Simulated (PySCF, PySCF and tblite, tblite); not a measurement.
**C₈H₁₆: conformers and averaged spectra**

Which conformers does C₈H₁₆ (`CCC1CCCCC1`) populate, and what do their averaged NMR parameters look like?

Computed with tblite 0.8.0 (tight binding) and PySCF 2.14.0 (DFT, with response routines of our own); each step states its level. Atoms count from 0 throughout.

## Step 1: The molecule as given

24 atoms, charge 0, multiplicity 1; geometry from: MMFF94s geometry.

Bonds of the start (Å): C0–C1 1.54, C0–H10 1.10, C0–H8 1.09, C0–H9 1.09, C1–C2 1.53, C1–H11 1.09, C1–H12 1.08, C2–C3 1.56, C2–C7 1.54, C2–H13 1.10, C3–C4 1.53, C3–H14 1.09, C3–H15 1.10, C4–C5 1.52, C4–H16 1.10, C4–H17 1.10, C5–C6 1.53, C5–H18 1.09, C5–H19 1.10, C6–C7 1.53, C6–H20 1.09, C6–H21 1.10, C7–H22 1.10, C7–H23 1.09.

## Step 2: GFN2-xTB relaxation, conformer 1

Job settings and geometry (Å):

```
{"job": {"xc": "GFN2-xTB", "basis": "xTB", "kind": "relax"}, "charge": 0, "multiplicity": 1}
C      2.960600    -0.189300     0.555200
C      1.918300     0.526300    -0.323500
C      0.538100    -0.134600    -0.273900
C     -0.390600     0.560400    -1.313400
C     -1.801100    -0.032600    -1.282600
C     -2.418800     0.023500     0.101400
C     -1.517900    -0.653800     1.129000
C     -0.097000    -0.077400     1.127900
H      3.946400     0.252900     0.402400
H      3.009900    -1.251200     0.309700
H      2.710100    -0.094500     1.617600
H      1.852100     1.569200    -0.004100
H      2.287100     0.520900    -1.337000
H      0.640000    -1.185800    -0.571200
H      0.028000     0.453800    -2.309700
H     -0.446300     1.630500    -1.084800
H     -2.433000     0.523300    -1.990500
H     -1.769500    -1.077000    -1.635600
H     -3.398400    -0.454600     0.099800
H     -2.567600     1.072000     0.399200
H     -1.478600    -1.726400     0.927600
H     -1.955500    -0.541700     2.133300
H      0.510300    -0.641700     1.849900
H     -0.138500     0.947800     1.481100
```

Command:

```sh
$ OMP_NUM_THREADS=1 python ens_run.py task.json out
```

The driver reads the study from task.json and runs its stages one after another.

What it wrote:

```text
step      E/eV     max force
  0    -688.85235    0.824
  1    -688.87833    0.192
  2    -688.88212    0.167
  3    -688.88709    0.151
  4    -688.88947    0.129
  5    -688.89171    0.096
  6    -688.89307    0.074
  7    -688.89440    0.080
  8    -688.89538    0.080
  9    -688.89620    0.078
 10    -688.89706    0.072
 11    -688.89813    0.085
 12    -688.89921    0.085
 13    -688.89996    0.053
 14    -688.90037    0.039
 15    -688.90037    0.039
 16    -688.90053    0.033
 17    -688.90099    0.034
 18    -688.90110    0.031
 19    -688.90143    0.031
 20    -688.90157    0.026
 21    -688.90172    0.028
 22    -688.90185    0.022
 23    -688.90201    0.023
 24    -688.90215    0.025
 25    -688.90224    0.017
 26    -688.90231    0.018
 27    -688.90238    0.018
 28    -688.90246    0.020
 29    -688.90255    0.021
 30    -688.90262    0.017
 31    -688.90268    0.015
 32    -688.90274    0.013
 33    -688.90278    0.013
 34    -688.90283    0.013
 35    -688.90287    0.013
 36    -688.90290    0.012
 37    -688.90292    0.013
 38    -688.90295    0.012
 39    -688.90298    0.015
 40    -688.90300    0.012
 41    -688.90302    0.009
 42    -688.90304    0.011
 43    -688.90307    0.017
 44    -688.90312    0.021
 45    -688.90319    0.024
 46    -688.90327    0.022
 47    -688.90336    0.019
 48    -688.90345    0.025
 49    -688.90354    0.028
 50    -688.90363    0.024
 51    -688.90370    0.016
 52    -688.90375    0.017
 53    -688.90381    0.022
 54    -688.90386    0.023
 55    -688.90390    0.017
 56    -688.90392    0.010
 57    -688.90394    0.009
 58    -688.90395    0.008
 59    -688.90396    0.009
 60    -688.90398    0.010
 61    -688.90399    0.010
 62    -688.90401    0.010
 63    -688.90402    0.009
 64    -688.90404    0.009
 65    -688.90405    0.008
 66    -688.90407    0.009
 67    -688.90409    0.008
 68    -688.90410    0.008
 69    -688.90412    0.009
 70    -688.90414    0.008
 71    -688.90415    0.010
 72    -688.90417    0.010
 73    -688.90418    0.008
 74    -688.90419    0.007
 75    -688.90420    0.007
 76    -688.90421    0.007
 77    -688.90422    0.007
 78    -688.90423    0.007
 79    -688.90424    0.006
 80    -688.90425    0.006
 81    -688.90426    0.006
 82    -688.90426    0.005
 83    -688.90426    0.005
 84    -688.90427    0.006
 85    -688.90428    0.006
 86    -688.90428    0.006
 87    -688.90429    0.007
 88    -688.90431    0.007
 89    -688.90432    0.007
 90    -688.90433    0.006
 91    -688.90434    0.008
 92    -688.90435    0.007
 93    -688.90437    0.006
 94    -688.90438    0.006
 95    -688.90438    0.006
 96    -688.90439    0.006
 97    -688.90439    0.004
 98    -688.90440    0.004
```

The energy fell by 0.052 eV, and the atoms moved 0.08 Å (root mean square).

## Step 3: GFN2-xTB relaxation, conformer 2

Job settings and geometry (Å):

```
{"job": {"xc": "GFN2-xTB", "basis": "xTB", "kind": "relax"}, "charge": 0, "multiplicity": 1}
C      2.585100     0.366200     0.874900
C      2.040300     0.025900    -0.517500
C      0.524300    -0.110400    -0.622000
C     -0.214300     1.218500    -0.328200
C     -1.724900     1.067100    -0.498300
C     -2.292900    -0.078100     0.326200
C     -1.559800    -1.386300     0.045700
C     -0.044100    -1.242400     0.239700
H      2.319100    -0.397500     1.614500
H      2.195100     1.333800     1.227200
H      3.666400     0.433200     0.844800
H      2.387300     0.783300    -1.212400
H      2.499400    -0.920800    -0.818200
H      0.312700    -0.358500    -1.678500
H      0.155000     2.014600    -0.974700
H     -0.019100     1.528700     0.723500
H     -2.217800     2.009100    -0.223600
H     -1.947400     0.887700    -1.565400
H     -3.357300    -0.192800     0.124100
H     -2.192500     0.170700     1.400200
H     -1.776300    -1.707300    -0.972400
H     -1.942600    -2.168400     0.717800
H      0.443200    -2.185200    -0.015800
H      0.149200    -1.071500     1.295800
```

What it wrote:

```text
step      E/eV     max force
  0    -688.81546    0.933
  1    -688.84769    0.243
  2    -688.85141    0.173
  3    -688.85591    0.123
  4    -688.85839    0.124
  5    -688.86125    0.114
  6    -688.86258    0.079
  7    -688.86371    0.091
  8    -688.86475    0.093
  9    -688.86589    0.097
 10    -688.86703    0.105
 11    -688.86824    0.092
 12    -688.86944    0.074
 13    -688.87042    0.052
 14    -688.87106    0.049
 15    -688.87151    0.050
 16    -688.87194    0.041
 17    -688.87233    0.038
 18    -688.87233    0.038
 19    -688.87251    0.028
 20    -688.87271    0.023
 21    -688.87278    0.021
 22    -688.87292    0.017
 23    -688.87299    0.017
 24    -688.87305    0.018
 25    -688.87309    0.014
 26    -688.87313    0.013
 27    -688.87314    0.010
 28    -688.87316    0.009
 29    -688.87318    0.010
 30    -688.87321    0.013
 31    -688.87324    0.010
 32    -688.87326    0.010
 33    -688.87328    0.011
 34    -688.87331    0.012
 35    -688.87334    0.014
 36    -688.87337    0.010
 37    -688.87338    0.009
 38    -688.87340    0.008
 39    -688.87340    0.007
 40    -688.87341    0.006
 41    -688.87341    0.005
 42    -688.87341    0.004
 43    -688.87342    0.005
 44    -688.87343    0.006
 45    -688.87344    0.007
 46    -688.87345    0.008
 47    -688.87346    0.008
 48    -688.87348    0.008
 49    -688.87349    0.006
 50    -688.87349    0.005
 51    -688.87350    0.004
 52    -688.87350    0.004
```

Gain 0.058 eV; displacement 0.05 Å root mean square.

## Step 4: GFN2-xTB relaxation, conformer 3

Job settings and geometry (Å):

```
{"job": {"xc": "GFN2-xTB", "basis": "xTB", "kind": "relax"}, "charge": 0, "multiplicity": 1}
C     -2.702400    -0.689900     0.191800
C     -1.488000    -0.076600     0.849000
C     -0.582500     0.721600    -0.105900
C      0.024700    -0.116100    -1.242300
C      1.111400    -1.074700    -0.726100
C      2.193800    -0.326700     0.031900
C      1.621300     0.528400     1.157000
C      0.529300     1.466200     0.660700
H     -3.358500    -1.138900     0.950100
H     -2.442100    -1.476900    -0.509500
H     -3.290000     0.073700    -0.342400
H     -1.832700     0.582800     1.660200
H     -0.921300    -0.879800     1.356500
H     -1.223600     1.487800    -0.580100
H      0.466500     0.561200    -1.974500
H     -0.746400    -0.689600    -1.755600
H      0.671900    -1.841500    -0.089500
H      1.561600    -1.599200    -1.586500
H      2.751900     0.322700    -0.652600
H      2.924800    -1.040400     0.451500
H      2.418600     1.122700     1.623600
H      1.222900    -0.124000     1.948900
H      0.982700     2.213400     0.001200
H      0.094200     2.013700     1.498900
```

What it wrote:

```text
step      E/eV     max force
  0    -688.79043    0.796
  1    -688.81620    0.176
  2    -688.81934    0.152
  3    -688.82698    0.113
  4    -688.82879    0.092
  5    -688.83066    0.075
  6    -688.83158    0.065
  7    -688.83247    0.066
  8    -688.83319    0.058
  9    -688.83399    0.072
 10    -688.83485    0.086
 11    -688.83590    0.082
 12    -688.83705    0.081
 13    -688.83809    0.061
 14    -688.83882    0.048
 15    -688.83932    0.048
 16    -688.83968    0.035
 17    -688.83968    0.035
 18    -688.83983    0.026
 19    -688.84005    0.023
 20    -688.84011    0.023
 21    -688.84024    0.019
 22    -688.84029    0.017
 23    -688.84034    0.012
 24    -688.84038    0.014
 25    -688.84041    0.012
 26    -688.84043    0.012
 27    -688.84046    0.010
 28    -688.84049    0.012
 29    -688.84052    0.013
 30    -688.84055    0.011
 31    -688.84058    0.010
 32    -688.84061    0.012
 33    -688.84065    0.015
 34    -688.84069    0.016
 35    -688.84072    0.014
 36    -688.84075    0.011
 37    -688.84077    0.012
 38    -688.84078    0.010
 39    -688.84081    0.010
 40    -688.84083    0.012
 41    -688.84087    0.015
 42    -688.84091    0.014
 43    -688.84096    0.014
 44    -688.84101    0.015
 45    -688.84107    0.017
 46    -688.84114    0.018
 47    -688.84121    0.021
 48    -688.84129    0.021
 49    -688.84137    0.017
 50    -688.84144    0.017
 51    -688.84151    0.015
 52    -688.84156    0.018
 53    -688.84163    0.019
 54    -688.84173    0.023
 55    -688.84184    0.024
 56    -688.84195    0.022
 57    -688.84204    0.023
 58    -688.84211    0.020
 59    -688.84219    0.020
 60    -688.84227    0.022
 61    -688.84234    0.015
 62    -688.84239    0.012
 63    -688.84242    0.009
 64    -688.84245    0.010
 65    -688.84247    0.009
 66    -688.84250    0.011
 67    -688.84251    0.011
 68    -688.84253    0.011
 69    -688.84256    0.011
 70    -688.84258    0.011
 71    -688.84260    0.011
 72    -688.84262    0.011
 73    -688.84264    0.009
 74    -688.84266    0.011
 75    -688.84269    0.008
 76    -688.84270    0.008
 77    -688.84271    0.009
 78    -688.84273    0.010
 79    -688.84275    0.011
 80    -688.84277    0.010
 81    -688.84278    0.007
 82    -688.84279    0.006
 83    -688.84280    0.006
 84    -688.84281    0.007
 85    -688.84281    0.007
 86    -688.84282    0.007
 87    -688.84283    0.008
 88    -688.84284    0.006
 89    -688.84285    0.005
 90    -688.84285    0.004
 91    -688.84286    0.004
 92    -688.84286    0.005
 93    -688.84286    0.003
```

Gain 0.052 eV; displacement 0.10 Å root mean square.

## Step 5: DFT optimisation, start 1: PBE0-D3(BJ)/def2-SVP

Job settings and geometry (Å):

```
{"job": {"kind": "geom", "xc": "PBE0", "basis": "def2-SVP", "d3": "d3bj", "grid": 1, "maxiter": 40}, "charge": 0, "multiplicity": 1}
C      2.955694    -0.240567     0.517694
C      1.915017     0.530348    -0.286503
C      0.521417    -0.106473    -0.254940
C     -0.392309     0.565700    -1.282877
C     -1.779837    -0.068442    -1.286321
C     -2.411457     0.023991     0.098534
C     -1.512057    -0.646154     1.131584
C     -0.122995    -0.013797     1.129258
H      3.937834     0.209648     0.390770
H      3.007236    -1.274219     0.181806
H      2.717124    -0.235064     1.578023
H      1.850696     1.554202     0.089642
H      2.247768     0.583167    -1.326440
H      0.619570    -1.165385    -0.521621
H      0.051548     0.485639    -2.278188
H     -0.480352     1.628250    -1.042687
H     -2.414243     0.432299    -2.021123
H     -1.697220    -1.118535    -1.577230
H     -3.394829    -0.451327     0.094064
H     -2.548338     1.074962     0.364163
H     -1.424974    -1.710279     0.898444
H     -1.956252    -0.557841     2.125695
H      0.501854    -0.517783     1.868249
H     -0.202630     1.037424     1.417562
```

What it wrote:

```text
step      E/eV     max force
  0     -8542.08672   1.0045
  1     -8542.15259   0.2118
  2     -8542.15402   0.0581
  3     -8542.15487   0.0299
  4     -8542.15498   0.0128
```

It took 100 s on 1 thread of Arm Neoverse V2, shared host; peak memory 0.86 GiB.

Gain 0.068 eV; displacement 0.05 Å root mean square.

## Step 6: DFT optimisation, start 2: PBE0-D3(BJ)/def2-SVP

Job settings and geometry (Å):

```
{"job": {"kind": "geom", "xc": "PBE0", "basis": "def2-SVP", "d3": "d3bj", "grid": 1, "maxiter": 40}, "charge": 0, "multiplicity": 1}
C      2.574070     0.365485     0.863038
C      2.033680     0.018557    -0.520020
C      0.506749    -0.104813    -0.617397
C     -0.213985     1.203146    -0.287353
C     -1.715919     1.057069    -0.516986
C     -2.278572    -0.073681     0.338924
C     -1.553987    -1.381220     0.034071
C     -0.052813    -1.224659     0.261161
H      2.307227    -0.396405     1.590432
H      2.191698     1.323679     1.204309
H      3.659615     0.430274     0.826928
H      2.361334     0.786232    -1.225962
H      2.475346    -0.928746    -0.840345
H      0.278227    -0.356029    -1.661394
H      0.180031     2.010803    -0.908704
H     -0.040493     1.465490     0.757687
H     -2.221857     1.994657    -0.275175
H     -1.902737     0.839155    -1.571454
H     -3.348702    -0.186972     0.151364
H     -2.148591     0.173642     1.395298
H     -1.737042    -1.661573    -1.006093
H     -1.944657    -2.180144     0.668406
H      0.457347    -2.163674     0.034267
H      0.122295    -0.990510     1.312552
```

What it wrote:

```text
step      E/eV     max force
  0     -8542.05797   0.8100
  1     -8542.12159   0.1732
  2     -8542.12291   0.0096
```

It took 60 s on 1 thread of Arm Neoverse V2, shared host; peak memory 0.86 GiB.

Gain 0.065 eV; displacement 0.03 Å root mean square.

## Step 7: DFT optimisation, start 3: PBE0-D3(BJ)/def2-SVP

Job settings and geometry (Å):

```
{"job": {"kind": "geom", "xc": "PBE0", "basis": "def2-SVP", "d3": "d3bj", "grid": 1, "maxiter": 40}, "charge": 0, "multiplicity": 1}
C     -2.759110    -0.614290     0.204329
C     -1.460469    -0.135990     0.844219
C     -0.587421     0.682626    -0.115116
C      0.053912    -0.163016    -1.221098
C      1.151536    -1.083287    -0.693814
C      2.222430    -0.278673     0.034989
C      1.598968     0.527440     1.169488
C      0.510428     1.450854     0.630305
H     -3.376408    -1.124525     0.940700
H     -2.564185    -1.307319    -0.610269
H     -3.323802     0.227938    -0.190691
H     -1.707066     0.492008     1.704244
H     -0.909061    -0.999089     1.217014
H     -1.242883     1.421268    -0.594184
H      0.491829     0.513044    -1.960167
H     -0.709404    -0.752992    -1.730654
H      0.725682    -1.822587    -0.013132
H      1.599851    -1.627068    -1.528706
H      2.703370     0.403940    -0.670186
H      2.990567    -0.948017     0.428955
H      2.367848     1.122654     1.667705
H      1.174993    -0.151552     1.911193
H      0.967856     2.165016    -0.059504
H      0.068805     2.021379     1.450752
```

What it wrote:

```text
step      E/eV     max force
  0     -8542.03088   0.8034
  1     -8542.08639   0.2380
  2     -8542.08761   0.0671
  3     -8542.08902   0.0658
  4     -8542.08944   0.0629
  5     -8542.08981   0.0392
  6     -8542.09015   0.0112
```

Wall time 2.3 min (1 thread of Arm Neoverse V2, shared host); peak memory 0.86 GiB.

Gain 0.059 eV; displacement 0.10 Å root mean square.

## Step 8: Shieldings, conformer 1: PBE0/pcSseg-1

Job settings and geometry (Å):

```
{"job": {"xc": "PBE0", "basis": "pcSseg-1", "kind": "nmr", "pop": true}, "charge": 0, "multiplicity": 1}
C      2.962710    -0.202360     0.549132
C      1.923883     0.507674    -0.305982
C      0.525952    -0.108425    -0.270233
C     -0.395970     0.556518    -1.293832
C     -1.801068    -0.034829    -1.286539
C     -2.420984     0.019264     0.105227
C     -1.518140    -0.651713     1.133921
C     -0.112300    -0.060063     1.119831
H      3.958174     0.250201     0.424307
H      3.045314    -1.266628     0.273026
H      2.717831    -0.157853     1.621576
H      1.851388     1.568257    -0.001113
H      2.268285     0.522880    -1.355016
H      0.621047    -1.175976    -0.554489
H      0.048249     0.478091    -2.300452
H     -0.453439     1.637784    -1.066092
H     -2.440555     0.490070    -2.014971
H     -1.751965    -1.087741    -1.619827
H     -3.418574    -0.449574     0.102515
H     -2.574642     1.075596     0.392527
H     -1.457138    -1.732671     0.911049
H     -1.955167    -0.569634     2.142535
H      0.521609    -0.585132     1.852108
H     -0.156237     0.996028     1.448349
```

What it wrote:

```text
coarse grid: 18608 points
cycle   1  E = -313.9622375916  dE =  6.765e-01  |g| = 4.621e-01  |ddm| = 4.132e+00
cycle   2  E = -313.9415020456  dE =  2.074e-02  |g| = 5.575e-01  |ddm| = 9.632e-01
cycle   3  E = -314.0234980683  dE = -8.200e-02  |g| = 4.449e-02  |ddm| = 5.507e-01
cycle   4  E = -314.0238416115  dE = -3.435e-04  |g| = 2.016e-02  |ddm| = 6.261e-02
cycle   5  E = -314.0239309477  dE = -8.934e-05  |g| = 6.018e-03  |ddm| = 2.157e-02
cycle   6  E = -314.0239397153  dE = -8.768e-06  |g| = 4.614e-04  |ddm| = 5.219e-03
final grid: 175616 points
cycle   7  E = -314.0752525745  dE = -7.112e-05  |g| = 1.030e-02  |ddm| = 4.231e-02
cycle   8  E = -314.0752383208  dE =  1.425e-05  |g| = 1.281e-02  |ddm| = 2.100e-02
cycle   9  E = -314.0752807445  dE = -4.242e-05  |g| = 7.043e-04  |ddm| = 1.186e-02
cycle  10  E = -314.0752808455  dE = -1.010e-07  |g| = 2.585e-04  |ddm| = 9.464e-04
cycle  11  E = -314.0752808611  dE = -1.555e-08  |g| = 5.685e-05  |ddm| = 2.468e-04
cycle  12  E = -314.0752808618  dE = -7.810e-10  |g| = 8.109e-06  |ddm| = 6.497e-05
converged SCF energy = -314.0752808618

GIAO shielding tensors (ppm)
atom      isotropic    diamagn.    paramagn.     s11        s22        s33       span
  0 C      170.904     245.084     -74.180    157.356    170.290    185.067     27.710
  1 C      151.017     246.200     -95.183    137.573    143.735    171.742     34.169
  2 C      143.604     248.414    -104.810    129.498    144.876    156.437     26.939
  3 C      147.121     247.157    -100.036    139.999    141.064    160.301     20.302
  4 C      155.380     246.201     -90.821    152.010    155.853    158.277      6.267
  5 C      155.428     246.673     -91.244    151.537    156.467    158.282      6.745
  6 C      155.751     246.182     -90.431    151.929    156.899    158.425      6.496
  7 C      151.469     248.228     -96.759    136.882    156.806    160.720     23.838
  8 H       30.218      26.541       3.678     25.498     27.288     37.869     12.371
  9 H       30.597      29.129       1.468     26.272     28.650     36.870     10.598
 10 H       30.120      29.593       0.527     24.935     30.107     35.317     10.382
 11 H       30.418      31.512      -1.094     26.060     30.355     34.839      8.779
 12 H       30.037      31.179      -1.143     24.579     30.202     35.329     10.750
 13 H       30.539      34.349      -3.810     27.066     30.318     34.231      7.166
 14 H       29.834      31.665      -1.831     24.825     29.251     35.426     10.601
 15 H       30.476      32.078      -1.602     26.511     30.028     34.888      8.378
 16 H       29.666      28.832       0.835     24.596     27.529     36.874     12.279
 17 H       30.055      30.440      -0.385     26.272     28.107     35.785      9.513
 18 H       29.723      28.275       1.449     24.898     27.365     36.907     12.009
 19 H       30.197      29.919       0.278     26.700     27.860     36.031      9.331
 20 H       30.148      30.758      -0.611     26.175     28.342     35.926      9.751
 21 H       29.630      29.337       0.292     24.471     27.680     36.738     12.267
 22 H       29.476      32.679      -3.203     23.427     30.246     34.756     11.330
 23 H       30.796      32.599      -1.804     26.774     30.168     35.445      8.671
```

Run time: 51 s. Hardware: 1 thread of Arm Neoverse V2, shared host; peak memory 1.1 GiB.

This run: HOMO -8.22 eV, LUMO 1.50 eV; dipole 0.04 D.

The fields below are evaluated on a grid from the run's orbitals.

Frontier orbitals at PBE0/pcSseg-1, with the share of their density that lies nearest to each atom:

| orbital | energy (eV) | lies on |
| --- | --- | --- |
| HOMO | -8.22 | C2 14 %; H16, H22 about 9 % each; C3, C5, C7 about 9 % each |
| LUMO | 1.50 | 5 H atoms about 8 % each; H9, H12, H20 about 6 % each |

ELF in a plane through or near 14 of the atoms.

Ten even steps from '0' (0.00) to '9' (1.00):
```
0000000000000000000000000000
0000000000000000000000000000
0000000000000000000000000000
0000000000001000687200000000
0000000000068302999600000000
0000003870299913999500000000
0000017995199955687100000000
0000016998058448426369800000
0002676575015756586699940000
0006999337346971152399930000
0007999687592261279646400000
0004998364286896746610000000
0000110189831632956981000000
0000000699920896449998000000
0000000599801998119997000000
0000000024002997104870000000
0000000000000783000000000000
0000000000000000000000000000
0000000000000000000000000000
0000000000000000000000000000
```
The map spans 13.2 Å across and 10.0 Å up, centred on the molecule. Atoms in the plane (x, y in Å): C0 (-3.0, 0.3), C1 (-1.9, -0.6), C2 (-0.5, -0.3), C3 (0.5, -1.4), C5 (2.4, 0.3), C6 (1.4, 1.4), H8 (-4.0, 0.0), H10 (-2.9, 1.3), H12 (-2.1, -1.7), H14 (0.2, -2.3), H16 (2.6, -1.8), H18 (3.4, 0.6), H21 (1.7, 2.4), H22 (-0.7, 1.9).

On the surface of density 0.002 e/bohr³ the electrostatic potential runs from -0.10 to 0.43 V.

(Part 1 of 2 ends here.)
